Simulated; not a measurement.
# BeMo: what a guessed cell relaxes into, part 2 of 2

The task: take a trial cell of BeMo to zero force and stress.

DFT PBE, scalar-relativistic, plane waves, PAW. The steps go on from the part before.

### 4 Spin check on a coarse mesh

input.yaml

```yaml
crystal:
  lattice:
    - [3.1556798823, 0.0, 0.0]
    - [0.0, 3.1556798823, 0.0]
    - [0.0, 0.0, 23.8]
  atoms:
    - { symbol: Be, position: [0.0, 0.0, 0.2941176471] }
    - { symbol: Mo, position: [0.5, 0.5, 0.2941176471], spin: 1.0 }
  periodic: [true, true, false]
basis:
  ecutwfc: 420
kpoints:
  mp_grid: { grid: [6, 6, 1] }
hamiltonian:
  xc: pbe
scf:
  occupations: { method: gaussian, width: 0.1 }
  lower_state_search: "off"
output:
  forces: true
  stress: true
  eigenvalues: true
  populations: true
magnetization:
  spin_polarized: true
```

Run with:

```
$ dft run input.yaml --threads 1 --pin off --max-ram 2048MiB --backend cpu --events-out ev --progress --plain --runs-dir out
```

What it wrote (excerpt; [...] marks lines left out):

```text
[...]
SCF converged after 20 iterations
Magnetization: -0.0001 μB (8.0000 up, 8.0000 down)
Absolute magnetization: 0.0001 μB (∫|ρ↑−ρ↓|, with the PAW one-centre terms)
Spin contamination: 0.0000 ħ² per cell (⟨S²⟩ above its minimum at these occupations)
Per-site moments (μB) at R_I (Å): [(-1.132139461291499e-6, 0.9204535906616722), (-3.640957897923378e-5, 0.9204535906616722)]
Free energy (F): -5044.244594 eV
[...]
E sigma→0 (E₀):  -5044.238530 eV
Entropy (-TS):   -0.012127 eV (-6.064 meV/atom)
Fermi energy:    -5.015463 eV
[...]
--- Forces (eV/Å), atoms counted from 1 ---
  atom   1  Be    -0.00000000     0.00000000     0.00000000
  atom   2  Mo     0.00000000    -0.00000000     0.00000000
[...]
--- 2D stress c σ (N/m, compression-positive) ---
        0.089343      -0.000000       0.000000
       -0.000000       0.089343       0.000000
        0.000000       0.000000       0.000000
  P = ½ c Tr σ = 0.0893 N/m
--- Band table (eV; the first three rows and the last of 20) ---
  k-point 0 ↑: bands = ["-65.4581", "-39.9166", "-39.2592", "-39.2592", "-10.2185", "-6.8095", "-5.4634", "-5.0542", "-3.9132", "-3.9132", "-3.5133", "-0.3534", "-0.2029"]
[...]
--- Löwdin populations: 2 sites ---
  site symbol       q [e]    m [muB]
     0     Be      0.8956     0.0000
     1     Mo     14.6202    -0.0001
  spilling = 0.030261 (of n_electrons = 16.000000)
```

Run time: 13 s. Hardware: 1 thread of Arm Neoverse V1, shared host; peak memory 0.42 GiB.

Site by site:

```tsv
atom	Löwdin electrons
Be1	0.90
Mo2	14.62
```

The Löwdin counts miss 0.48 of the 16 electrons, which the atomic orbitals do not span, so they are no charges.

The same cell is solved with trial moments on Mo. The largest site moment that stays is 0.00 μB and the cell's total 0.00 μB. The workflow keeps spin only above 0.25 μB on a site, so the next run goes without spin.

### 5 Final relaxation

The end of the coarse run is the new start.

input.yaml

```yaml
crystal:
  lattice:
    - [3.1556798823, 0.0, 0.0]
    - [0.0, 3.1556798823, 0.0]
    - [0.0, 0.0, 23.8]
  atoms:
    - { symbol: Be, position: [0.0, 0.0, 0.2941176471] }
    - { symbol: Mo, position: [0.5, 0.5, 0.2941176471] }
  periodic: [true, true, false]
basis:
  ecutwfc: 420
kpoints:
  mp_grid: { grid: [18, 18, 1] }
hamiltonian:
  xc: pbe
scf:
  occupations: { method: gaussian, width: 0.1 }
output:
  forces: true
  stress: true
  eigenvalues: true
  write_density: true
  write_potential: true
  elf: true
  volumetric_format: npy
relax:
  adjacent_minimum: "off"
  f_tol: 0.01
  max_steps: 80
  cell: { stress_2d_tol: 0.02 }
```

Run with:

```
$ dft run input.yaml --threads 1 --pin off --max-ram 2048MiB --backend cpu --events-out ev --progress --plain --runs-dir out
```

What it wrote (excerpt; [...] marks lines left out):

```text
Warning: RAYON_NUM_THREADS=1 ignored (pool sized by the plan → 1); use --threads N
[...]
[... 4 set-up lines as earlier in the session ...]
[...]
Crystal: 2 atoms, lattice volume = 237.008 Å³
Basis set: ecut = 420 eV, 4679 PW (Γ), exchange–correlation on 48×48×320 points (8 copies of the dense FFT grid, shifted against one another)
Bands: 12, of which v1, the nominal top of the filled ones, is band 8 counted from 1 (7 counted from 0)
[... 1 set-up line as earlier in the session ...]
Space group: P4/mmm (ITA 123), of the structure as read, at distance tolerance 6.2e-5 Å
k-points: 55 of 324
[...]
SCF iter   1: F=—  HF=-5044.231431 eV  |F-HF|=—  |Δ(HF+E_count)|=         —  Δρ=5.69e-3  dr2=9.09e-2  ethr=1.77e-3  ⟨swp⟩=11.7  Hψ=6489  notcnv=0
[...]
  atom   2  Mo     0.00000000     0.00000000     0.00000000
[...]
--- 2D stress c σ (N/m, compression-positive) ---
        0.000285       0.000000       0.000000
        0.000000       0.000285       0.000000
        0.000000       0.000000       0.000000
  P = ½ c Tr σ = 0.0003 N/m
--- Band table (eV; the first three rows and the last of 55) ---
  k-point 0: bands = ["-65.5725", "-40.0150", "-39.3831", "-39.3831", "-10.3239", "-6.9323", "-5.5399", "-5.1133", "-4.0213", "-4.0213", "-3.6442", "-0.3629"]
[...]
--- Relaxed structure (3 steps of the walk, 3 accepted, 1 SCFs on fresh bases) ---
  F+E_penalty+E_count = -5044.21607326 eV   max|allowed force component| = 3.846e-30 eV/Å   (the final SCF, on the basis selected at the relaxed cell)
  cell:  # Å, volume = 237.7984 Å³
    - [3.160937786463128, 2.4551940466391865e-35, 0.0]
    - [2.4551940466391865e-35, 3.160937786463128, 0.0]
    - [0.0, 0.0, 23.8]
  atoms:
    - { symbol: Be, position: [9.536029161208104e-36, -1.5257639382520095e-35, 0.29411764710000005] }
    - { symbol: Mo, position: [0.5, 0.5, 0.29411764710000005] }
```

It took 50 s on 1 thread of Arm Neoverse V1, shared host; peak memory 0.52 GiB.

Relaxation path:

```tsv
step	energy from step 1 (eV/cell)	largest force component (eV/Å)	area (Å²)
1	0.0000	0.0000	9.958
2	-0.0002	0.0000	9.981
3	-0.0002	0.0000	9.992
4	-0.0002	0.0000	9.992
```

Step 1 is the start. The plane-wave basis is chosen anew at step 4, where the geometry repeats and the energy can jump.

```tsv
	before	after
a (Å)	3.156	3.161
b (Å)	3.156	3.161
γ (°)	90.0	90.0
area (Å²/atom)	4.98	5.00
thickness between outermost nuclei (Å)	0.00	0.00
shortest distance (Å)	2.231	2.235
layer group	p4/mmm (No. 61)	p4/mmm (No. 61)
```

Density in a lattice plane of the grid's cell (edges 3.16 and 3.16 Å, at 0.294 of the third edge), which holds Be and Mo.

Ten even steps from ' ' (0.06 e/Å³) to '@' (6.53 e/Å³):
```
                                                
                                                
                                                
                  ..............                
              ......::::::::::......            
            ....::--====++====--::....          
          ....::==++**######**++==::....        
          ..::--++##%%@@@@@@%%##++--::..        
          ..::==**%%@@@@@@@@@@%%**==::..        
          ..::==**@@@@@@@@@@@@@@**==::..        
          ..::==**%%@@@@@@@@@@%%**==::..        
          ..::--++##%%@@@@@@%%##++--::..        
          ....::==++**######**++==::....        
            ....::--====++====--::....          
              ......::::::::::......            
                  ..............                
                                                
                                                
                                                
                                                
```
Columns run along the first of these edges and rows up along the second, over one cell in 24 and 20 even steps from the bottom left corner. Atoms in the plane (fractional): Be at (0.00, 1.00), Mo at (0.50, 0.50).

ELF in the same plane.

Values, 12 rows by 12 columns:
```
0.02 0.09 0.37 0.59 0.51 0.39 0.33 0.39 0.51 0.59 0.37 0.09
0.27 0.37 0.51 0.48 0.36 0.28 0.26 0.28 0.36 0.48 0.51 0.37
0.62 0.59 0.48 0.37 0.40 0.48 0.51 0.48 0.40 0.37 0.48 0.59
0.60 0.51 0.36 0.40 0.62 0.69 0.68 0.69 0.62 0.40 0.36 0.51
0.51 0.39 0.28 0.48 0.69 0.64 0.51 0.64 0.69 0.48 0.28 0.39
0.46 0.33 0.26 0.51 0.68 0.51 0.25 0.51 0.68 0.51 0.26 0.33
0.51 0.39 0.28 0.48 0.69 0.64 0.51 0.64 0.69 0.48 0.28 0.39
0.60 0.51 0.36 0.40 0.62 0.69 0.68 0.69 0.62 0.40 0.36 0.51
0.62 0.59 0.48 0.37 0.40 0.48 0.51 0.48 0.40 0.37 0.48 0.59
0.27 0.37 0.51 0.48 0.36 0.28 0.26 0.28 0.36 0.48 0.51 0.37
0.02 0.09 0.37 0.59 0.51 0.39 0.33 0.39 0.51 0.59 0.37 0.09
0.00 0.02 0.27 0.62 0.60 0.51 0.46 0.51 0.60 0.62 0.27 0.02
```
Columns run along the first of these edges and rows up along the second, over one cell in 12 and 12 even steps from the bottom left corner. Atoms in the plane (fractional): Be at (0.00, 1.00), Mo at (0.50, 0.50).

Both are smooth fields of the valence electrons: close to the nuclei they are not physical.

The highest ELF values outside the cores: 0.66 beside Be, off the lines to its neighbours, 1.0 Å from Be.

### 6 A further run, with the input changed

input.yaml

```yaml
crystal:
  lattice:
    - [3.1609377865, 0.0, 0.0]
    - [0.0, 3.1609377865, 0.0]
    - [0.0, 0.0, 23.8]
  atoms:
    - { symbol: Be, position: [0.0, 0.0, 0.2941176471] }
    - { symbol: Mo, position: [0.5, 0.5, 0.2941176471] }
  periodic: [true, true, false]
basis:
  ecutwfc: 420
kpoints:
  mp_grid: { grid: [18, 18, 1] }
hamiltonian:
  xc: pbe
  hubbard: { sites: [{ species: Mo, l: d, u_eff: 20.0 }] }
scf:
  occupations: { method: gaussian, width: 0.1 }
  max_iter: 75
output:
  forces: true
  eigenvalues: true
  stress: true
```

Run with:

```
$ dft run input.yaml --threads 1 --pin off --max-ram 2048MiB --backend cpu --events-out ev --progress --plain --runs-dir out
```

What it wrote (excerpt; [...] marks lines left out):

```text
Warning: RAYON_NUM_THREADS=1 ignored (pool sized by the plan → 1); use --threads N
Be: projections on atomic orbitals take those of the free atom [He] 2s2, of charge +0.00 (hamiltonian.pseudopotentials.projection_atoms); the dataset's partial waves leave at most 1.1e-9 of an orbital's norm unspanned inside its sphere
Mo: projections on atomic orbitals take those of the free atom [Ar 3d10] 4s2 4p6 4d5 5s1, of charge +0.00 (hamiltonian.pseudopotentials.projection_atoms); the dataset's partial waves leave at most 6.0e-6 of an orbital's norm unspanned inside its sphere
[...]
[... 4 set-up lines as earlier in the session ...]
[...]
Crystal: 2 atoms, lattice volume = 237.798 Å³
[...]
SCF iter  13: F=-5029.335311 eV  HF=-5029.335311 eV  |F-HF|=1.83e-8  |Δ(HF+E_count)|=   1.28e-6  Δρ=1.04e-6  dr2=2.32e-9  ethr=6.25e-10  ⟨swp⟩=14.0  Hψ=5543  notcnv=0
[...]
SCF converged after 13 iterations
Free energy (F): -5029.335311 eV
[...]
E sigma→0 (E₀):  -5029.333618 eV
Entropy (-TS):   -0.003386 eV (-1.693 meV/atom)
Fermi energy:    -3.914856 eV
[...]
--- Forces (eV/Å), atoms counted from 1 ---
  atom   1  Be     0.00000000     0.00000000     0.00000000
  atom   2  Mo     0.00000000    -0.00000000     0.00000000
[...]
--- 2D stress c σ (N/m, compression-positive) ---
        5.638179       0.000000       0.000000
        0.000000       5.638179       0.000000
        0.000000       0.000000       0.000000
  P = ½ c Tr σ = 5.6382 N/m
--- Band table (eV; the first three rows and the last of 55) ---
  k-point 0: bands = ["-65.4400", "-40.8610", "-38.8113", "-38.8113", "-15.7198", "-12.4115", "-9.8747", "-5.4226", "-2.2731", "-2.2731", "-0.4595", "-0.2485"]
[...]
  the weakly bound empty levels are not read free of the cell's end (hubbard_term)
Occupation matrices written to <dir>
```

Wall time 17 s (1 thread of Arm Neoverse V1, shared host); peak memory 0.53 GiB.

### 7 A look at that input

The run converged and reported no error, with warnings (filled band counts differ across k points). Convergence says nothing about whether the input makes sense.

The suspect setting: hamiltonian.hubbard.sites is [{species: Mo, l: d, u_eff: 20.0}]. A U of this value distorts the shell's occupations and the levels near the Fermi energy.

To undo it: delete hamiltonian.hubbard.sites.

```tsv
run	ending	energy change	gap (eV)	force (eV/Å)	cycles	time
step 5	converged	0	0.00	0.00	-	50 s
altered	converged	+7.44 eV/atom (U changed: no physical gain or loss)	0.00	0.00	13	17 s
```

Changing the Hubbard U moves the energy by +7.44 eV/atom. The U term adds an energy of its own, so the shift says nothing about which run is better.

### 8 Summary of results

What follows sums up all 2 parts. Changes of volume or cell count from the first structure of part 1.

```
                              quantity                                value
symmetry at the end (tolerance 0.05 Å)          layer group p4/mmm (No. 61)
                          relaxed cell  a = 3.161 Å, b = 3.161 Å, γ = 90.0°
                                  area                         5.00 Å²/atom
    thickness between outermost nuclei                               0.00 Å
              energy over the elements                        +2.29 eV/atom
                       gap on the mesh                         none (metal)
```

What this shows: The layer group p4/mmm (No. 61) is kept, and the area per atom shrinks by 19.3 % from the first guess. With a positive formation energy it can't be a ground state. No finished test with a distortion of lower symmetry is shown, so the end may be a saddle point. Other magnetic orders were not searched. The last relaxation has no spin, and with this many d or unpaired electrons a magnetic state may lie lower.
